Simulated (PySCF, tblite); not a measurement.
# C4H9B3S: geometry, infrared bands and NMR shifts

Aim: predict the infrared bands and NMR shifts of C4H9B3S (`C=CB1CB(C)BS1`).

The runs use tblite 0.8.0 and PySCF 2.14.0, with density-fitted response routines of our own; the level of theory stands in each step. All values are computed, except where a source is named. Atoms are numbered from 0 throughout.

## (1) Starting geometry

17 atoms, charge 0, multiplicity 1; geometry from: force field or distance geometry start.

Bonds of the start (Å): C0–C1 1.34, C1–B2 1.58, B2–C3 1.57, C3–B4 1.56, B4–C5 1.62, B4–B6 1.63, B6–S7 1.91, S7–B2 1.91, C0–H8 1.10, C0–H9 1.07, C1–H10 1.09, C3–H11 1.13, C3–H12 1.11, C5–H13 1.10, C5–H14 1.10, C5–H15 1.11, B6–H16 1.20.

## (2) Relaxing the molecule with GFN2-xTB

Job settings and geometry (Å):

```
{"job": {"kind": "relax", "xc": "GFN2-xTB", "basis": "xTB"}, "charge": 0, "multiplicity": 1}
C      3.419600     0.317000     0.112900
C      2.385200    -0.304400    -0.474400
B      1.053100    -0.586000     0.323600
C     -0.304100    -0.826200    -0.435700
B     -1.447300     0.010000     0.227100
C     -2.967700    -0.040400    -0.315200
B     -0.982800     1.017600     1.415800
S      0.740300     0.380300     1.939600
H      3.316700     0.649600     1.156300
H      4.318100     0.494000    -0.440700
H      2.491700    -0.640600    -1.505200
H     -0.572000    -1.921400    -0.451300
H     -0.215500    -0.537600    -1.503400
H     -3.312200    -1.088700    -0.351600
H     -3.080300     0.414800    -1.306100
H     -3.647000     0.480700     0.396400
H     -1.202900     2.193200     1.501100
```

Launch:

```console
$ OMP_NUM_THREADS=1 python probes_run.py task.json out
```

This one command runs all jobs of the session in turn.

The log of the run:

```text
step      E/eV     max force
  0    -544.90137    2.105
  1    -545.12236    1.583
  2    -545.30780    1.042
  3    -545.37905    0.846
  4    -545.45429    0.529
  5    -545.48255    0.420
  6    -545.50561    0.355
  7    -545.53021    0.462
  8    -545.54893    0.464
  9    -545.56058    0.285
 10    -545.56812    0.208
 11    -545.57559    0.274
 12    -545.58433    0.263
 13    -545.59223    0.248
 14    -545.59941    0.202
 15    -545.60792    0.250
 16    -545.61900    0.345
 17    -545.63135    0.359
 18    -545.64288    0.265
 19    -545.65375    0.226
 20    -545.66553    0.330
 21    -545.68003    0.404
 22    -545.69378    0.322
 23    -545.70248    0.188
 24    -545.70775    0.184
 25    -545.71182    0.237
 26    -545.71582    0.260
 27    -545.71958    0.314
 28    -545.72430    0.179
 29    -545.72999    0.154
 30    -545.73468    0.181
 31    -545.73928    0.205
 32    -545.74517    0.257
 33    -545.75200    0.272
 34    -545.76031    0.224
 35    -545.76556    0.353
 36    -545.77218    0.239
 37    -545.77650    0.121
 38    -545.78167    0.131
 39    -545.78376    0.117
 40    -545.78704    0.108
 41    -545.78877    0.117
 42    -545.79106    0.127
 43    -545.79323    0.120
 44    -545.79520    0.099
 45    -545.79648    0.106
 46    -545.79732    0.057
 47    -545.79796    0.051
 48    -545.79846    0.041
 49    -545.79877    0.034
 50    -545.79905    0.047
 51    -545.79937    0.054
 52    -545.79969    0.050
 53    -545.79996    0.039
 54    -545.80017    0.033
 55    -545.80040    0.035
 56    -545.80077    0.047
 57    -545.80132    0.059
 58    -545.80206    0.067
 59    -545.80304    0.071
 60    -545.80444    0.088
 61    -545.80660    0.110
 62    -545.80991    0.148
 63    -545.81434    0.187
 64    -545.81912    0.211
 65    -545.82380    0.171
 66    -545.82364    0.377
 67    -545.82947    0.278
 68    -545.83179    0.219
 69    -545.83711    0.110
 70    -545.84217    0.174
 71    -545.84706    0.153
 72    -545.85325    0.166
 73    -545.85592    0.146
 74    -545.85999    0.127
 75    -545.86214    0.181
 76    -545.86408    0.144
 77    -545.86595    0.089
 78    -545.86805    0.068
 79    -545.86991    0.102
 80    -545.87092    0.083
 81    -545.87179    0.068
 82    -545.87268    0.062
 83    -545.87364    0.067
 84    -545.87442    0.082
 85    -545.87522    0.066
 86    -545.87601    0.070
 87    -545.87660    0.057
 88    -545.87694    0.035
 89    -545.87711    0.026
 90    -545.87723    0.022
 91    -545.87734    0.020
 92    -545.87743    0.021
 93    -545.87752    0.025
 94    -545.87763    0.030
 95    -545.87779    0.031
 96    -545.87801    0.033
 97    -545.87825    0.029
 98    -545.87846    0.029
 99    -545.87866    0.029
100    -545.87886    0.038
101    -545.87912    0.034
102    -545.87942    0.039
103    -545.87975    0.041
104    -545.88014    0.047
105    -545.88064    0.060
106    -545.88125    0.059
107    -545.88181    0.046
108    -545.88219    0.044
109    -545.88245    0.047
110    -545.88273    0.045
111    -545.88306    0.055
112    -545.88337    0.044
113    -545.88363    0.039
114    -545.88386    0.037
115    -545.88412    0.034
116    -545.88441    0.031
117    -545.88461    0.025
118    -545.88476    0.032
119    -545.88492    0.031
120    -545.88517    0.040
121    -545.88547    0.047
122    -545.88579    0.043
123    -545.88609    0.051
124    -545.88634    0.053
125    -545.88673    0.058
126    -545.88718    0.055
127    -545.88761    0.035
128    -545.88776    0.030
129    -545.88790    0.035
130    -545.88803    0.028
131    -545.88817    0.030
132    -545.88832    0.032
133    -545.88847    0.031
134    -545.88858    0.021
135    -545.88868    0.026
136    -545.88874    0.017
137    -545.88879    0.018
138    -545.88883    0.017
139    -545.88887    0.015
140    -545.88892    0.013
141    -545.88897    0.018
142    -545.88902    0.016
143    -545.88906    0.017
144    -545.88909    0.019
145    -545.88913    0.017
146    -545.88916    0.017
147    -545.88918    0.012
148    -545.88921    0.012
149    -545.88923    0.014
150    -545.88926    0.014
151    -545.88928    0.014
152    -545.88930    0.010
153    -545.88931    0.011
154    -545.88932    0.011
155    -545.88933    0.008
```

Step by step: (not every step is listed)

| step | energy from step 0 (eV) | largest force (eV/Å) |
| --- | --- | --- |
| 0 | 0.0000 | 2.1052 |
| 1 | -0.2210 | 1.5830 |
| 2 | -0.4064 | 1.0419 |
| 3 | -0.4777 | 0.8463 |
| 4 | -0.5529 | 0.5294 |
| 5 | -0.5812 | 0.4202 |
| 6 | -0.6042 | 0.3554 |
| 7 | -0.6288 | 0.4625 |
| 8 | -0.6476 | 0.4642 |
| 22 | -0.7924 | 0.3220 |
| 36 | -0.8708 | 0.2385 |
| 50 | -0.8977 | 0.0466 |
| 64 | -0.9177 | 0.2114 |
| 78 | -0.9667 | 0.0684 |
| 92 | -0.9761 | 0.0205 |
| 106 | -0.9799 | 0.0590 |
| 120 | -0.9838 | 0.0397 |
| 134 | -0.9872 | 0.0205 |
| 148 | -0.9878 | 0.0121 |
| 150 | -0.9879 | 0.0141 |
| 151 | -0.9879 | 0.0140 |
| 152 | -0.9879 | 0.0103 |
| 153 | -0.9879 | 0.0114 |
| 154 | -0.9879 | 0.0112 |
| 155 | -0.9880 | 0.0083 |

Distances of close pairs at the start and the end, largest changes first:

| bond | before (Å) | after (Å) | change (Å) |
| --- | --- | --- | --- |
| B6–S7 | 1.910 | 1.792 | -0.118 |
| B2–S7 | 1.909 | 1.827 | -0.081 |
| B4–C5 | 1.615 | 1.580 | -0.035 |
| C3–H11 | 1.128 | 1.093 | -0.035 |
| C1–B2 | 1.578 | 1.546 | -0.032 |
| C3–B4 | 1.564 | 1.594 | +0.030 |
| B6–H16 | 1.199 | 1.171 | -0.028 |
| C5–H15 | 1.113 | 1.088 | -0.025 |

The next job starts from the end point, and lists it.

## (3) Harmonic vibrations with GFN2-xTB

Job settings and geometry (Å):

```
{"job": {"kind": "ir", "xc": "GFN2-xTB", "basis": "xTB"}, "charge": 0, "multiplicity": 1}
C      3.224514     0.466609    -0.338038
C      2.131597    -0.254450    -0.586729
B      0.866541    -0.258306     0.302356
C     -0.392180    -1.188564     0.100281
B     -1.532772    -0.122161     0.418210
C     -2.543706     0.277053    -0.728410
B     -1.120264     0.730150     1.770024
S      0.661271     0.911348     1.691169
H      3.275602     1.120219     0.518481
H      4.103498     0.428789    -0.962886
H      2.146176    -0.896741    -1.462363
H     -0.376783    -1.962902     0.870854
H     -0.443593    -1.698132    -0.861883
H     -2.824270    -0.558929    -1.366752
H     -2.065263     1.012171    -1.377978
H     -3.455085     0.740959    -0.356528
H     -1.662281     1.264917     2.659205
```

The log of the run:

```text
mode    cm-1     km/mol
  1      41.0      0.27
  2      48.3      1.60
  3      69.4      0.39
  4      93.3      0.71
  5     158.7      0.34
  6     249.3      1.44
  7     300.7      0.86
  8     314.1      3.20
  9     341.8      1.75
 10     419.1      3.77
 11     471.9      1.80
 12     560.8     12.87
 13     573.4     19.34
 14     643.2     45.10
 15     689.1     21.10
 16     735.8      4.97
 17     765.1     14.86
 18     802.2     54.53
 19     854.5     11.22
 20     900.7    136.47
 21     918.8     52.18
 22     932.3     18.90
 23     976.3     43.47
 24    1033.9     61.40
 25    1036.4     10.87
 26    1071.4     50.57
 27    1079.9     34.33
 28    1127.0     41.67
 29    1189.5    132.61
 30    1303.0      3.88
 31    1382.2     19.27
 32    1408.8     21.38
 33    1460.9      2.42
 34    1482.8      2.28
 35    1498.4      4.17
 36    1639.4     39.67
 37    2646.1    142.45
 38    2952.1     20.18
 39    2986.0     25.20
 40    2994.8     27.09
 41    3015.5      8.66
 42    3016.9     93.52
 43    3026.5     31.33
 44    3080.1     30.30
 45    3108.5     51.24
```

Which atoms move in the most intense modes:

| cm⁻¹ | km/mol | atoms |
| --- | --- | --- |
| 802 | 54.5 | H14 17 %, H11 16 %, B4 12 %, C3 12 % |
| 901 | 136.5 | H11 50 %, H12 11 % |
| 919 | 52.2 | B2 29 %, C3 17 % |
| 1034 | 61.4 | H10 17 %, H8 17 %, B4 12 %, H9 12 % |
| 1190 | 132.6 | H12 40 %, B2 21 %, C3 16 %, B4 12 % |
| 2646 | 142.4 | H16 92 % |
| 3017 | 93.5 | H13 57 %, H10 26 % |
| 3108 | 51.2 | H8 69 %, H9 21 % |

## (4) NMR shieldings: PBE0/pcSseg-1

The job, as its differences from that of step 3:

```diff
@@ -1,2 +1,2 @@
-{"job": {"kind": "ir", "xc": "GFN2-xTB", "basis": "xTB"}, "charge": 0, "multiplicity": 1}
+{"job": {"kind": "nmr", "xc": "PBE0", "basis": "pcSseg-1"}, "charge": 0, "multiplicity": 1}
 C      3.224514     0.466609    -0.338038
```

Level: GIAO PBE0/pcSseg-1 NMR shielding, non-relativistic, gas phase.

The log of the run:

```text
coarse grid: 14808 points
cycle   1  E = -630.0099247536  dE =  9.012e-01  |g| = 4.843e-01  |ddm| = 3.777e+00
cycle   2  E = -630.0014483325  dE =  8.476e-03  |g| = 5.232e-01  |ddm| = 9.306e-01
cycle   3  E = -630.0737902097  dE = -7.234e-02  |g| = 8.155e-02  |ddm| = 5.369e-01
cycle   4  E = -630.0754067664  dE = -1.617e-03  |g| = 3.609e-02  |ddm| = 1.237e-01
cycle   5  E = -630.0757285675  dE = -3.218e-04  |g| = 1.035e-02  |ddm| = 3.467e-02
cycle   6  E = -630.0757589513  dE = -3.038e-05  |g| = 2.362e-03  |ddm| = 1.324e-02
cycle   7  E = -630.0757602127  dE = -1.261e-06  |g| = 7.238e-04  |ddm| = 2.947e-03
final grid: 138552 points
cycle   8  E = -630.1192187904  dE = -3.975e-05  |g| = 9.660e-03  |ddm| = 3.197e-02
cycle   9  E = -630.1192039680  dE =  1.482e-05  |g| = 1.199e-02  |ddm| = 2.127e-02
cycle  10  E = -630.1192433868  dE = -3.942e-05  |g| = 1.309e-03  |ddm| = 1.386e-02
cycle  11  E = -630.1192438802  dE = -4.935e-07  |g| = 2.947e-04  |ddm| = 1.675e-03
cycle  12  E = -630.1192439003  dE = -2.011e-08  |g| = 1.238e-04  |ddm| = 3.490e-04
cycle  13  E = -630.1192439043  dE = -3.983e-09  |g| = 2.972e-05  |ddm| = 1.421e-04
cycle  14  E = -630.1192439046  dE = -2.392e-10  |g| = 1.052e-05  |ddm| = 4.366e-05
converged SCF energy = -630.1192439046

GIAO shielding tensors (ppm)
atom      isotropic    diamagn.    paramagn.     s11        s22        s33       span
  0 C       32.948     253.974    -221.026    -92.432     25.202    166.075    258.507
  1 C       40.722     257.836    -217.113    -78.578     29.079    171.666    250.244
  2 B       34.097     193.150    -159.053    -15.287     13.107    104.472    119.759
  3 C      132.328     257.732    -125.403    100.002    143.530    153.454     53.452
  4 B       10.407     192.624    -182.217    -43.059    -37.038    111.317    154.376
  5 C      173.214     251.682     -78.469    154.266    175.842    189.534     35.268
  6 B       13.384     197.884    -184.500    -70.713    -22.847    133.712    204.425
  7 S      266.267    1060.825    -794.559    -89.468     98.652    789.616    879.084
  8 H       24.593      31.793      -7.200     21.108     23.432     29.241      8.133
  9 H       24.750      27.997      -3.247     21.774     24.607     27.868      6.094
 10 H       24.511      31.988      -7.477     21.380     23.702     28.451      7.072
 11 H       29.136      31.267      -2.131     25.787     27.663     33.959      8.172
 12 H       29.251      34.316      -5.065     26.628     29.235     31.889      5.261
 13 H       30.343      30.500      -0.157     26.113     30.082     34.834      8.721
 14 H       31.116      31.380      -0.264     27.922     29.638     35.788      7.866
 15 H       30.247      28.929       1.319     25.867     28.234     36.641     10.774
 16 H       22.726      30.554      -7.828     15.725     25.429     27.024     11.298
```

Wall time 53 s (1 thread of Arm Neoverse N1, shared host); peak memory 0.84 GiB.

The references, computed at this level on geometries of the same kind, shield at (ppm): ¹H TMS 31.72, ¹³C TMS 186.9, ¹¹B BF3·OEt2 100.1, ³³S CS2 504. Their shielding less the atom's gives the shift. The references are single molecules in the gas phase. Atoms listed in one row are averaged.

| atoms | environment | σ (ppm) | δ (ppm) | δ scaled to CDCl3 |
| --- | --- | --- | --- | --- |
| C0 | terminal =CH2 carbon | 32.9 | 154.0 | 148.4 |
| C1 | alkene CH | 40.7 | 146.2 | 140.8 |
| C3 | sp3 CH2 bonded to 2 B | 132.3 | 54.6 | 51.4 |
| C5 | methyl carbon bonded to B | 173.2 | 13.7 | 11.5 |
| H16 | hydrogen on a boron bonded to B, S, in a 5-membered ring | 22.73 | 8.99 | – |
| H10 | hydrogen on an alkene CH | 24.51 | 7.21 | 6.90 |
| H8 | hydrogen on a terminal =CH2 carbon | 24.59 | 7.12 | 6.82 |
| H9 | hydrogen on a terminal =CH2 carbon | 24.75 | 6.97 | 6.67 |
| H11, H12 | hydrogen on an sp3 CH2 bonded to 2 B | 29.19 | 2.52 | 2.48 |
| H13, H14, H15 | hydrogen on a methyl carbon bonded to B | 30.57 | 1.15 | 1.19 |
| B4 | boron bonded to 2 C, B, in a 5-membered ring | 10.4 | 89.7 | – |
| B6 | boron bonded to B, S, H, in a 5-membered ring | 13.4 | 86.7 | – |
| B2 | boron bonded to 2 C, S, in a 5-membered ring | 34.1 | 66.0 | – |
| S7 | sulfur bonded to 2 B, in a 5-membered ring | 266 | 237 | – |

The scaled column applies a straight-line fit of computed shieldings to shifts measured in CDCl3, with any fitted terms for Cl, Br or S neighbours (root-mean-square error 0.16 ppm for H, 1.9 ppm for C).

Charges from the same density, by scheme (e):

| atoms | Mulliken | IAO | Hirshfeld | ESP fit |
| --- | --- | --- | --- | --- |
| C0 | -0.11 | -0.23 | -0.06 | -0.21 |
| C1 | -0.42 | -0.27 | -0.12 | -0.36 |
| B2 | 0.49 | 0.15 | 0.15 | 0.45 |
| C3 | -0.58 | -0.52 | -0.21 | -0.53 |
| B4 | 0.19 | 0.19 | 0.13 | 0.39 |
| C5 | -0.49 | -0.56 | -0.19 | -0.58 |
| B6 | 0.08 | -0.14 | 0.04 | 0.03 |
| S7 | -0.28 | 0.10 | -0.03 | -0.24 |

Mayer bond orders: C0–C1 1.94, C1–B2 1.01, B2–C3 1.00, C3–B4 0.99, B4–C5 1.07, B4–B6 1.00, B6–S7 1.18, S7–B2 1.06.

Ring of atoms B2, C3, B4, B6, S7: NICS(0) 2.2, NICS(1) -4.0, NICS(1)zz -2.5 ppm (means of both faces; NICS(1) differs between them: -7.0 and -0.9).

The two faces differ (NICS(1)zz 1.6 and -6.5 ppm).

## (5) Results

| quantity | value |
| --- | --- |
| strongest single infrared mode (GFN2-xTB) | 2646 cm⁻¹, 142 km/mol |
| zero-point energy (GFN2-xTB) | 79.2 kcal/mol |
| ¹³C shifts against TMS (PBE0/pcSseg-1) | 154.0, 146.2, 54.6, 13.7 ppm |
| ¹H shifts against TMS (PBE0/pcSseg-1, means over atoms taken as alike) | 8.99, 7.21, 7.12, 6.97, 2.52, 1.15 ppm |
| ¹¹B shifts against BF3·OEt2 (PBE0/pcSseg-1) | 89.7, 86.7, 66.0 ppm |
| ³³S shifts against CS2 (PBE0/pcSseg-1) | 237 ppm |

What this shows: Relaxing lowered the energy by 0.988 eV in 155 steps; the close pair that moved most is B6–S7, from 1.910 to 1.792 Å. All 45 modes are real, so the xTB geometry is a minimum. The strongest single mode, at 2646 cm⁻¹, moves mainly H16. Unscaled tight-binding wavenumbers are off by several per cent, some by more. Its intensities can rank the bands wrongly. C0 (terminal =CH2 carbon) lies farthest downfield among carbon, at 154.0 ppm; the olefinic region. At PBE0/pcSseg-1: The widest tensor belongs to S7: span 879 ppm, with a paramagnetic part of -795 ppm.
